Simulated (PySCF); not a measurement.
# C2H6Cl2Si2: the cost of one run

The runs use PySCF 2.14.0, with density-fitted response routines of our own; the level of theory stands in each step. All values are computed, except where a source is named. Atoms count from 0, in the outputs and in this text.

## Step 1: The molecule as given

12 atoms, charge 0, multiplicity 1; geometry from: GFN2-xTB. The atoms were then displaced at random by about 0.01 Å, so the start is not that level's minimum.

Bonds of the start (Å): Cl0–C1 1.75, C1–C2 1.32, C2–Si3 1.83, Si3–Si4 2.33, Si4–Cl5 2.02, C1–H6 1.07, C2–H7 1.10, Si3–H8 1.48, Si3–H9 1.47, Si4–H10 1.46, Si4–H11 1.49.

## Step 2: Geometry optimisation at PBE0-D3(BJ)/def2-SVP

The job: settings as JSON, then the geometry in Å.

```
{"job": {"xc": "PBE0", "basis": "def2-SVP", "d3": "d3bj", "grid": 1, "shake": 0.01, "kind": "geom"}, "charge": 0, "multiplicity": 1}
Cl     3.492830     1.189390     0.164790
C      1.823010     0.687200     0.094510
C      1.435520    -0.518400    -0.293740
Si    -0.303790    -1.092870    -0.355980
Si    -1.782870     0.577420     0.319440
Cl    -3.688080    -0.100000     0.277800
H      1.145880     1.459280     0.403550
H      2.235340    -1.217620    -0.581560
H     -0.407030    -2.304620     0.494720
H     -0.576810    -1.543850    -1.724490
H     -1.774070     1.773200    -0.513930
H     -1.560240     1.062580     1.705870
```

On the command line:

```bash
OMP_NUM_THREADS=1 python probes_run.py task.json out
```

This one command runs all jobs of the session in turn.

Q: Estimate the wall time and peak memory of this first job on 1 thread of Arm Neoverse N1, shared host.

About 77 s, with a peak of 0.54 GiB.
